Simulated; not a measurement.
# SnSb: the cost of one run

Computed with an electronic-structure code (DFT LDA, scalar-relativistic, plane waves, PAW, unless a step's input says otherwise).

## 1. The starting structure

Symmetry: Fm-3m, No. 225, cubic system. Conventional cell: a = 6.130 Å, b = 6.130 Å, c = 6.130 Å, α = 90.00°, β = 90.00°, γ = 90.00°. Sn (site symmetry m-3m) has 6 Sb at 3.06 Å as nearest neighbours. Sb (site symmetry m-3m) is surrounded by 6 Sn at 3.06 Å.

Structure file:

```
Sn Sb
1.0
     0.00000    3.06500    3.06500
     3.06500    0.00000    3.06500
     3.06500    3.06500    0.00000
Sn Sb
1 1
Direct
  0.00000 0.00000 0.00000
  0.50000 0.50000 0.50000
```

The structure comes from the Crystallography Open Database.

## 2. A first look at the start

Input file input.yaml:

```yaml
crystal:
  lattice:
    - [0.0, 3.065, 3.065]
    - [3.065, 0.0, 3.065]
    - [3.065, 3.065, 0.0]
  atoms:
    - { symbol: Sn, position: [0.0, 0.0, 0.0] }
    - { symbol: Sb, position: [0.5, 0.5, 0.5] }
basis:
  ecutwfc: 420
kpoints:
  mp_grid: { grid: [6, 6, 6] }
hamiltonian:
  xc: lda
scf:
  occupations: { method: gaussian, width: 0.1 }
output:
  forces: true
  stress: true
  eigenvalues: true
```

Launch:

```bash
$ dft run input.yaml --threads 1 --pin off --max-ram 1228MiB --backend cpu --events-out ev --progress --plain --runs-dir out
```

What time and memory should one allow on 1 thread of an Arm CPU, shared host?

About 1.2 s, with a peak of 0.36 GiB.
